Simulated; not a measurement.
# CsNb3: a trial structure relaxed, part 2 of 2

Where does CsNb3 go from the start given, Cu3Au (L1_2) type (Pm-3m, No. 221)?

DFT PBE, scalar-relativistic, plane waves, PAW.

## Step 4: Full relaxation

input.yaml

```yaml
crystal:
  lattice:
    - [4.3941040406, 0.0, 0.0]
    - [0.0, 4.3941040406, 0.0]
    - [0.0, 0.0, 4.3941040406]
  atoms:
    - { symbol: Cs, position: [0.0, 0.0, 0.0] }
    - { symbol: Nb, position: [0.0, 0.5, 0.5] }
    - { symbol: Nb, position: [0.5, 0.0, 0.5] }
    - { symbol: Nb, position: [0.5, 0.5, 0.0] }
basis:
  ecutwfc: 420
kpoints:
  mp_grid: { grid: [10, 10, 10] }
hamiltonian:
  xc: pbe
scf:
  occupations: { method: gaussian, width: 0.1 }
output:
  forces: true
  stress: true
  eigenvalues: true
  write_density: true
  write_potential: true
  elf: true
  volumetric_format: npy
relax:
  adjacent_minimum: "off"
  f_tol: 0.01
  max_steps: 80
  cell: { stress_tol: 0.05 }
```

Launch:

```bash
$ dft run input.yaml --threads 1 --pin off --max-ram 2560MiB --backend cpu --events-out ev --progress --plain --runs-dir out
```

Output:

```text
Warning: RAYON_NUM_THREADS=1 ignored (pool sized by the plan → 1); use --threads N
Engine: dft, aarch64-unknown-linux-gnu
Pseudopotentials: kind: paw
Pseudopotential: Cs, paw, valence charge 9, recommended cutoff 420 eV (normal), Cs.paw
Pseudopotential: Nb, paw, valence charge 13, recommended cutoff 420 eV (normal), Nb.paw
Functional definition: PBE
  parameter kappa = 0.804
  parameter beta = 0.06672455060314922
  exchange = pbe_x(kappa = kappa, mu = beta*pi^2/3)
  correlation = pbe_c(beta = beta)
Crystal: 4 atoms, lattice volume = 84.842 Å³
Basis set: ecut = 420 eV, 1647 PW (Γ), exchange–correlation on 60×60×60 points (8 copies of the dense FFT grid, shifted against one another)
Bands: 29, of which v1, the nominal top of the filled ones, is band 24 counted from 1 (23 counted from 0)
Symmetry: 48 space group operations
Space group: Pm-3m (ITA 221), of the structure as read, at distance tolerance 4.4e-5 Å
k-points: 56 of 1000
Non-local potential: Cs, projectors of the file, l = 0: 3, l = 1: 2, l = 2: 2, l = 3: 2
Non-local potential: Nb, projectors of the file, l = 0: 3, l = 1: 2, l = 2: 2, l = 3: 1
PAW form: soft (Blöchl's): semilocal exchange-correlation on the pseudo side does not see the compensation charge
PAW one-centre angular grid: Cs, 194 points (default); XC on 64 Gauss nodes
PAW one-centre angular grid: Nb, 590 points (default); XC on 64 Gauss nodes
Initial density: superposition of atomic densities (neutral atoms: chi_scale 0, normalization atom), corrected by the library's trained network
Initial wavefunctions: pseudopotential atomic-orbital guess
Functional: x = pbe(κ = 0.804, μ = 0.2195149727645171), c = pbe(β = 0.06672455060314922)
SCF iter   1: F=—  HF=-19320.738326 eV  |F-HF|=—  |Δ(HF+E_count)|=         —  Δρ=9.45e-3  dr2=1.36e-1  ethr=1.77e-3  ⟨swp⟩=5.1  Hψ=6634  notcnv=0
preconditioner: auto → Kerker (q_TF=auto, 2.481 Å⁻¹)  [metal: Δε(μ)=0.013 eV  Ē_g=4.908 eV  σ=0.100 eV  W_gap=0.08  n_scr=26 (ndim 8)  ℏωp=18.9 eV  f_vac=0.000  D(μ)=4.06/eV (n_scr^D=32)]
SCF iter   2: F=—  HF=-19320.719411 eV  |F-HF|=—  |Δ(HF+E_count)|=   1.89e-2  Δρ=5.32e-3  dr2=4.66e-2  ethr=2.83e-4  ⟨swp⟩=1.0  Hψ=2072  notcnv=0
SCF iter   3: F=—  HF=-19320.710823 eV  |F-HF|=—  |Δ(HF+E_count)|=   8.59e-3  Δρ=8.73e-4  dr2=7.61e-4  ethr=9.70e-5  ⟨swp⟩=2.0  Hψ=2029  notcnv=0
SCF iter   4: F=—  HF=-19320.710726 eV  |F-HF|=—  |Δ(HF+E_count)|=   9.74e-5  Δρ=1.77e-4  dr2=6.10e-5  ethr=1.59e-6  ⟨swp⟩=2.7  Hψ=2912  notcnv=0
SCF iter   5: F=—  HF=-19320.710796 eV  |F-HF|=—  |Δ(HF+E_count)|=   6.97e-5  Δρ=4.88e-5  dr2=2.04e-6  ethr=1.27e-7  ⟨swp⟩=2.0  Hψ=2093  notcnv=0  defer=5
SCF iter   6: F=-19320.710795 eV  HF=-19320.710795 eV  |F-HF|=7.81e-9  |Δ(HF+E_count)|=   3.06e-7  Δρ=8.77e-6  dr2=6.24e-8  ethr=2.08e-10  ⟨swp⟩=7.9  Hψ=10911  notcnv=0
SCF 1 converged in 6 iterations: F = -19320.710795 eV  dr2 = 6.24e-8
relax step   1: F+E_penalty+E_count = -19320.71079522 eV  Δ(F+E_penalty+E_count) = +0.000e0 eV  max|allowed force component| = 3.593e-29 eV/Å  Δτ_max = 0.0000 Å  P = +0.470 GPa  Ω = 84.842 Å³  (6 SCF iters, dr2 threshold 1.00e-7 eV, accepted)
Crystal: 4 atoms, lattice volume = 85.789 Å³
Basis set: ecut = 420 eV, 1743 PW (Γ), exchange–correlation on 60×60×60 points (8 copies of the dense FFT grid, shifted against one another)
Initial density: handed on by an earlier stage of this run
Initial wavefunctions: those handed on with the density
iter 1 solved again at ethr=1.24e-6 eV; its pass at ethr=3.10e-3 eV (dr2=5.94e-4 eV) is discarded
SCF iter   1: F=—  HF=-19320.710492 eV  |F-HF|=—  |Δ(HF+E_count)|=         —  Δρ=6.70e-4  dr2=6.71e-4  ethr=1.24e-6  ⟨swp⟩=2.7  Hψ=8451  notcnv=0
preconditioner: auto → Kerker (q_TF=auto, 2.477 Å⁻¹)  [metal: Δε(μ)=0.017 eV  Ē_g=4.819 eV  σ=0.100 eV  W_gap=0.09  n_scr=26 (ndim 8)  ℏωp=18.8 eV  f_vac=0.000  D(μ)=4.41/eV (n_scr^D=32)]
SCF iter   2: F=—  HF=-19320.710382 eV  |F-HF|=—  |Δ(HF+E_count)|=   1.11e-4  Δρ=4.12e-4  dr2=2.64e-4  ethr=1.24e-6  ⟨swp⟩=1.3  Hψ=1659  notcnv=0
SCF iter   3: F=—  HF=-19320.710395 eV  |F-HF|=—  |Δ(HF+E_count)|=   1.27e-5  Δρ=5.91e-5  dr2=2.58e-6  ethr=5.50e-7  ⟨swp⟩=2.0  Hψ=2272  notcnv=0
iter 4 did not close the SCF: its close was put off for the readings that it lacked (scf_convergence_deferred on its scf_iter line)
SCF iter   4: F=-19320.710394 eV  HF=-19320.710394 eV  |F-HF|=6.90e-9  |Δ(HF+E_count)|=   4.69e-7  Δρ=9.27e-6  dr2=6.61e-8  ethr=5.37e-9  ⟨swp⟩=2.0  Hψ=2296  notcnv=0
iter 5 did not close the SCF: its close was put off for the readings that it lacked (scf_convergence_deferred on its scf_iter line)
SCF iter   5: F=-19320.710394 eV  HF=-19320.710394 eV  |F-HF|=4.26e-10  |Δ(HF+E_count)|=   8.58e-9  Δρ=2.36e-6  dr2=3.98e-9  ethr=1.38e-10  ⟨swp⟩=2.1  Hψ=2224  notcnv=0
SCF iter   6: F=-19320.710394 eV  HF=-19320.710394 eV  |F-HF|=4.00e-11  |Δ(HF+E_count)|=  5.82e-11  Δρ=4.17e-7  dr2=1.29e-10  ethr=8.28e-12  ⟨swp⟩=4.6  Hψ=8309  notcnv=0
SCF 2 converged in 6 iterations: F = -19320.710394 eV  dr2 = 1.29e-10
relax step   2: F+E_penalty+E_count = -19320.71039408 eV  Δ(F+E_penalty+E_count) = +4.011e-4 eV  max|allowed force component| = 9.138e-29 eV/Å  Δτ_max = 0.0000 Å  P = -0.561 GPa  Ω = 85.789 Å³  energy of the carried Pulay correction = -1.014e-4 eV  (6 SCF iters, dr2 threshold 4.00e-7 eV, rejected (line search))
Crystal: 4 atoms, lattice volume = 85.271 Å³
iter 1 solved again at ethr=3.56e-7 eV; its pass at ethr=3.10e-3 eV (dr2=1.71e-4 eV) is discarded
SCF iter   1: F=—  HF=-19320.711340 eV  |F-HF|=—  |Δ(HF+E_count)|=         —  Δρ=3.63e-4  dr2=1.94e-4  ethr=3.56e-7  ⟨swp⟩=2.0  Hψ=8315  notcnv=0
preconditioner: auto → Kerker (q_TF=auto, 2.479 Å⁻¹)  [metal: Δε(μ)=0.009 eV  Ē_g=4.832 eV  σ=0.100 eV  W_gap=0.05  n_scr=26 (ndim 8)  ℏωp=18.9 eV  f_vac=0.000  D(μ)=4.39/eV (n_scr^D=32)]
SCF iter   2: F=—  HF=-19320.711307 eV  |F-HF|=—  |Δ(HF+E_count)|=   3.35e-5  Δρ=2.23e-4  dr2=7.61e-5  ethr=3.56e-7  ⟨swp⟩=1.3  Hψ=1661  notcnv=0
SCF iter   3: F=—  HF=-19320.711369 eV  |F-HF|=—  |Δ(HF+E_count)|=   6.23e-5  Δρ=3.18e-5  dr2=7.36e-7  ethr=1.59e-7  ⟨swp⟩=2.0  Hψ=2272  notcnv=0
SCF iter   4: F=—  HF=-19320.711370 eV  |F-HF|=—  |Δ(HF+E_count)|=   6.74e-7  Δρ=5.08e-6  dr2=1.86e-8  ethr=1.53e-9  ⟨swp⟩=2.0  Hψ=2294  notcnv=0
SCF iter   5: F=—  HF=-19320.711370 eV  |F-HF|=—  |Δ(HF+E_count)|=   2.84e-9  Δρ=1.22e-6  dr2=1.06e-9  ethr=3.87e-11  ⟨swp⟩=2.1  Hψ=2213  notcnv=0
SCF iter   6: F=-19320.711370 eV  HF=-19320.711370 eV  |F-HF|=3.64e-12  |Δ(HF+E_count)|=  3.64e-12  Δρ=2.08e-7  dr2=3.09e-11  ethr=1.00e-12  ⟨swp⟩=4.8  Hψ=7747  notcnv=0
SCF 3 converged in 6 iterations: F = -19320.711370 eV  dr2 = 3.09e-11
relax step   3: F+E_penalty+E_count = -19320.71136978 eV  Δ(F+E_penalty+E_count) = -5.746e-4 eV  max|allowed force component| = 4.273e-29 eV/Å  Δτ_max = 0.0000 Å  P = -0.005 GPa  Ω = 85.271 Å³  energy of the carried Pulay correction = -4.611e-5 eV  (6 SCF iters, accepted)
Initial wavefunctions: pseudopotential atomic-orbital guess (no wavefunctions were taken with the density)
iter 1 solved again at ethr=7.78e-8 eV; its pass at ethr=3.10e-3 eV (dr2=3.73e-5 eV) is discarded
SCF iter   1: F=—  HF=-19320.711325 eV  |F-HF|=—  |Δ(HF+E_count)|=         —  Δρ=2.91e-5  dr2=1.84e-8  ethr=7.78e-8  ⟨swp⟩=3.0  Hψ=10854  notcnv=0
preconditioner: auto → Kerker (q_TF=auto, 2.479 Å⁻¹)  [metal: Δε(μ)=0.011 eV  Ē_g=4.835 eV  σ=0.100 eV  W_gap=0.06  n_scr=26 (ndim 8)  ℏωp=18.9 eV  f_vac=0.000  D(μ)=4.38/eV (n_scr^D=32)]
SCF iter   2: F=—  HF=-19320.711413 eV  |F-HF|=—  |Δ(HF+E_count)|=   8.82e-5  Δρ=1.48e-5  dr2=4.75e-9  ethr=3.84e-11  ⟨swp⟩=2.5  Hψ=3032  notcnv=0
iter 3 did not close the SCF: its close was put off for the readings that it lacked (scf_convergence_deferred on its scf_iter line)
SCF iter   3: F=-19320.711413 eV  HF=-19320.711413 eV  |F-HF|=7.28e-11  |Δ(HF+E_count)|=   5.48e-7  Δρ=3.12e-7  dr2=3.09e-11  ethr=9.90e-12  ⟨swp⟩=1.0  Hψ=1624  notcnv=0
iter 4 did not close the SCF: its close was put off for the readings that it lacked (scf_convergence_deferred on its scf_iter line)
SCF iter   4: F=-19320.711413 eV  HF=-19320.711413 eV  |F-HF|=7.28e-12  |Δ(HF+E_count)|=  8.37e-11  Δρ=9.22e-8  dr2=3.42e-12  ethr=1.00e-12  ⟨swp⟩=1.0  Hψ=1624  notcnv=0
iter 5 did not close the SCF: its close was put off for the readings that it lacked (scf_convergence_deferred on its scf_iter line)
SCF iter   5: F=-19320.711413 eV  HF=-19320.711413 eV  |F-HF|=7.28e-12  |Δ(HF+E_count)|=  1.09e-11  Δρ=2.84e-8  dr2=4.80e-13  ethr=1.00e-12  ⟨swp⟩=1.0  Hψ=1624  notcnv=0
iter 6 did not close the SCF: its close was put off for the readings that it lacked (scf_convergence_deferred on its scf_iter line)
SCF iter   6: F=-19320.711413 eV  HF=-19320.711413 eV  |F-HF|=0.00e0  |Δ(HF+E_count)|=  7.28e-12  Δρ=3.99e-9  dr2=1.09e-14  ethr=1.00e-12  ⟨swp⟩=1.0  Hψ=1624  notcnv=0
SCF iter   7: F=-19320.711413 eV  HF=-19320.711413 eV  |F-HF|=0.00e0  |Δ(HF+E_count)|=    0.00e0  Δρ=8.88e-10  dr2=3.83e-16  ethr=1.00e-12  ⟨swp⟩=2.9  Hψ=4830  notcnv=0
SCF 4 converged in 7 iterations: F = -19320.711413 eV  dr2 = 3.83e-16
relax step   4: F+E_penalty+E_count = -19320.71141334 eV  Δ(F+E_penalty+E_count) = -4.356e-5 eV  max|allowed force component| = 4.851e-29 eV/Å  Δτ_max = 0.0000 Å  P = -0.005 GPa  Ω = 85.271 Å³  stress off target by 5.00e-3 GPa  SCF on the basis re-selected at this cell (its energy is not comparable with the rows above)  (7 SCF iters)
basis re-selected at this cell: Δ(F+E_penalty+E_count) = -4.356e-5 eV, ΔP = -0.000 GPa vs the last step (what re-selecting the basis moved, of the pressure what is left beyond the Pulay correction that the steps carried, after the strain that the cell walked since its last selection, with what the two solves' SCF thresholds leave and, on support functions, any second-order correction that the steps lacked; it is no measure of the basis error at this ecutwfc). This SCF's stress stands 5.00e-3 GPa from its target on what of the cell is left free (relax.cell.stress_tol is 5.00e-2 GPa) and its largest allowed force component is 4.85e-29 eV/Å (relax.f_tol is 1.00e-2 eV/Å): within both
SCF converged after 7 iterations
Free energy (F): -19320.711413 eV
Harris-Foulkes:  -19320.711413 eV  (|F-HF|=0.00e0)
Internal energy: -19320.689495 eV  (E = F + TS)
E sigma→0 (E₀):  -19320.700454 eV
Entropy (-TS):   -0.021918 eV (-5.480 meV/atom)
Fermi energy:    16.025472 eV
--- Per-component energies (eV) ---
  E_band       = -258.694842
  E_kinetic    = 1325.607024
  E_local      = -2508.454208  (includes V_loc(G=0)·N_el)
  E_nonlocal   = 395.201406
  E_hartree    = 818.644487
  E_xc         = -699.404953
  E_vxc        = -763.949470  (∫ρ·V_xc dr)
  E_paw        = -14288.163612  (= ΣΔE_a)
  E_vpaw       = -344.388590  (= ΣTr[D̂ρ^β])
  E_aug_tail   = 0.000020  (compensation charges beyond the density's cutoff)
  E_ewald      = -4364.119660
  E_smearing   = -0.021918  (= −TS)
  E_closure    = 0.000000  (closes the sum)
  Σ components = -19320.711413   (vs F -19320.711413, Δ=0.00e0)
--- Forces (eV/Å), atoms counted from 1 ---
  atom   1  Cs     0.00000000     0.00000000     0.00000000
  atom   2  Nb     0.00000000    -0.00000000    -0.00000000
  atom   3  Nb     0.00000000     0.00000000     0.00000000
  atom   4  Nb     0.00000000    -0.00000000    -0.00000000
  max |Σ_I F_I| component: 1.09e-28 eV/Å
--- Stress (GPa, compression-positive) ---
       -0.005002      -0.000000       0.000000
       -0.000000      -0.005002       0.000000
        0.000000       0.000000      -0.005002
  P = ⅓ Tr σ = -0.0050 GPa (-0.050 kbar)
--- Band table (eV; the first three rows and the last of 56) ---
  k-point 0: bands = ["-39.1979", "-39.0818", "-39.0818", "-15.4901", "-15.4901", "-15.4901", "-15.2012", "-15.2012", "-15.2012", "-14.9221", "-14.9221", "-14.9221", "-6.6814", "6.4169", "6.4169", "6.4169", "11.0692", "12.2509", "12.2509", "13.0581", "13.0581", "13.0581", "13.4651", "16.2874", "16.2874", "16.2874", "18.3643", "18.3643", "19.3587"]
  k-point 1: bands = ["-39.1953", "-39.0843", "-39.0817", "-15.4825", "-15.4825", "-15.4801", "-15.2037", "-15.2037", "-15.2022", "-14.9365", "-14.9276", "-14.9276", "-6.6685", "6.2743", "6.3905", "6.3905", "11.2085", "12.3491", "12.4161", "13.1070", "13.1734", "13.1734", "13.5952", "16.1787", "16.3666", "16.3666", "18.2421", "18.3658", "19.1923"]
  k-point 2: bands = ["-39.1881", "-39.0915", "-39.0817", "-15.4609", "-15.4609", "-15.4513", "-15.2116", "-15.2116", "-15.2051", "-14.9770", "-14.9420", "-14.9420", "-6.6346", "5.9400", "6.3233", "6.3233", "11.5675", "12.6320", "12.8311", "13.2495", "13.5034", "13.5034", "13.9729", "15.8863", "16.5965", "16.5965", "17.9036", "18.2160", "18.2160"]
  k-point 55: bands = ["-39.1197", "-39.1197", "-39.1197", "-15.5784", "-15.5035", "-15.5035", "-15.5035", "-15.0173", "-15.0173", "-15.0173", "-14.8881", "-14.8881", "-6.5705", "5.9913", "5.9913", "5.9913", "12.3582", "12.3582", "12.3582", "14.4734", "15.3663", "15.3663", "15.3663", "16.2515", "16.2515", "16.2515", "16.5330", "16.8009", "16.8009"]
--- Relaxed structure (3 steps of the walk, 2 accepted, 1 SCFs on fresh bases) ---
  F+E_penalty+E_count = -19320.71141334 eV   max|allowed force component| = 4.851e-29 eV/Å   (the final SCF, on the basis selected at the relaxed cell)
  cell:  # Å, volume = 85.2712 Å³
    - [4.40150161146964, -1.0432120532097527e-34, -4.81482486096809e-35]
    - [-1.0432120532097527e-34, 4.40150161146964, 0.0]
    - [-9.62964972193618e-35, 0.0, 4.40150161146964]
  atoms:
    - { symbol: Cs, position: [-1.013185385438452e-46, 1.9723895823084615e-48, 1.6609596482597573e-48] }
    - { symbol: Nb, position: [-1.6584505026122074e-48, 0.49999999999999994, 0.49999999999999994] }
    - { symbol: Nb, position: [0.49999999999999994, -5.1985273611293205e-49, 0.49999999999999994] }
    - { symbol: Nb, position: [0.49999999999999994, 0.49999999999999994, -1.6611232673222996e-48] }
```

Run time: 55 s. Hardware: 1 thread of Arm Neoverse N1, shared host; peak memory 0.42 GiB.

Step by step:

| step | energy from step 1 (eV/cell) | largest force component (eV/Å) | pressure (GPa) | volume (Å³) |
| --- | --- | --- | --- | --- |
| 1 | 0.0000 | 0.0000 | 0.47 | 84.84 |
| 2 | 0.0004 | 0.0000 | -0.56 | 85.79 |
| 3 | -0.0006 | 0.0000 | 0.00 | 85.27 |
| 4 | -0.0006 | 0.0000 | -0.01 | 85.27 |

Step 1 is the start. Step 4 repeats the geometry before it on a plane-wave basis chosen anew for that cell, so its energy need not be comparable with the rows above. Step 2 was tried and not accepted.

|  | before | after | change |
| --- | --- | --- | --- |
| a (Å) | 4.394 | 4.402 | +0.2 % |
| b (Å) | 4.394 | 4.402 | +0.2 % |
| c (Å) | 4.394 | 4.402 | +0.2 % |
| volume (Å³/atom) | 21.21 | 21.32 | +0.5 % |
| shortest distance (Å) | 3.107 | 3.112 | +0.2 % |
| space group (0.01 Å) | Pm-3m | Pm-3m | same |

Forces and stress were held to the start's 48 operations: a distortion of lower symmetry was not tested.

Density in a lattice plane of the grid's cell (edges 4.40 and 4.40 Å, at 0.000 of the third edge), which holds Cs and Nb.

Ten even steps from ' ' (-0.01 e/Å³) to '@' (5.00 e/Å³):
```
    ..::::....                      ....::::..  
....::::....                          ....::::..
::::::......                          ......::::
..........                              ........
....                                          ..
                    ....::....                  
                ..::--++++++--::..              
              ..::==##%%@@%%##==::..            
              ..--**@@@@@@@@@@**--..            
              ..==##@@@@@@@@@@##==..            
              ..--**@@@@@@@@@@**--..            
              ..::==##%%@@%%##==::..            
                ..::--++++++--::..              
                    ....::....                  
....                                          ..
..........                              ........
::::::......                          ......::::
....::::....                          ....::::..
    ..::::....                      ....::::..  
    ....::....                      ....::....  
```
Columns run along the first of these edges and rows up along the second, over one cell in 24 and 20 even steps from the bottom left corner. Atoms in the plane (fractional): Cs at (1.00, 0.00), Nb at (0.50, 0.50).

ELF in the same plane.

Values, 12 rows by 12 columns:
```
0.16 0.52 0.83 0.62 0.24 0.25 0.33 0.25 0.24 0.62 0.83 0.52
0.78 0.83 0.76 0.39 0.18 0.20 0.24 0.20 0.18 0.39 0.76 0.83
0.68 0.62 0.39 0.16 0.10 0.17 0.25 0.17 0.10 0.16 0.39 0.62
0.26 0.24 0.18 0.10 0.19 0.54 0.68 0.54 0.19 0.10 0.18 0.24
0.24 0.25 0.20 0.17 0.54 0.71 0.60 0.71 0.54 0.17 0.20 0.25
0.32 0.33 0.24 0.25 0.68 0.60 0.16 0.60 0.68 0.25 0.24 0.33
0.24 0.25 0.20 0.17 0.54 0.71 0.60 0.71 0.54 0.17 0.20 0.25
0.26 0.24 0.18 0.10 0.19 0.54 0.68 0.54 0.19 0.10 0.18 0.24
0.68 0.62 0.39 0.16 0.10 0.17 0.25 0.17 0.10 0.16 0.39 0.62
0.78 0.83 0.76 0.39 0.18 0.20 0.24 0.20 0.18 0.39 0.76 0.83
0.16 0.52 0.83 0.62 0.24 0.25 0.33 0.25 0.24 0.62 0.83 0.52
0.03 0.16 0.78 0.68 0.26 0.24 0.32 0.24 0.26 0.68 0.78 0.16
```
Columns run along the first of these edges and rows up along the second, over one cell in 12 and 12 even steps from the bottom left corner. Atoms in the plane (fractional): Cs at (1.00, 0.00), Nb at (0.50, 0.50).

Both are smooth fields of the valence electrons: close to the nuclei they are not physical.

Outside the cores ELF peaks at 0.52 between the atoms, 2.1 Å from Nb.

## Step 5: Results

The summary covers parts 1 to 2. Changes of volume or cell count from the first structure of part 1.

Formation energies count from the elements, computed with the same settings in runs not shown here.

```
                          quantity                                                                      value
                              cell  a = 4.402 Å, b = 4.402 Å, c = 4.402 Å, α = 90.00°, β = 90.00°, γ = 90.00°
                       space group                                                            Pm-3m (No. 221)
                            volume                                                              21.32 Å³/atom
                   gap on the mesh                                                               none (metal)
formation energy from the elements                                                             +1.729 eV/atom
```

The space group stayed Pm-3m, and from the first guess the volume went from 22.73 to 21.32 Å³/atom. The formation energy of +1.73 eV/atom is positive, so the elements lie lower than this structure; another structure of the compound can lie lower.
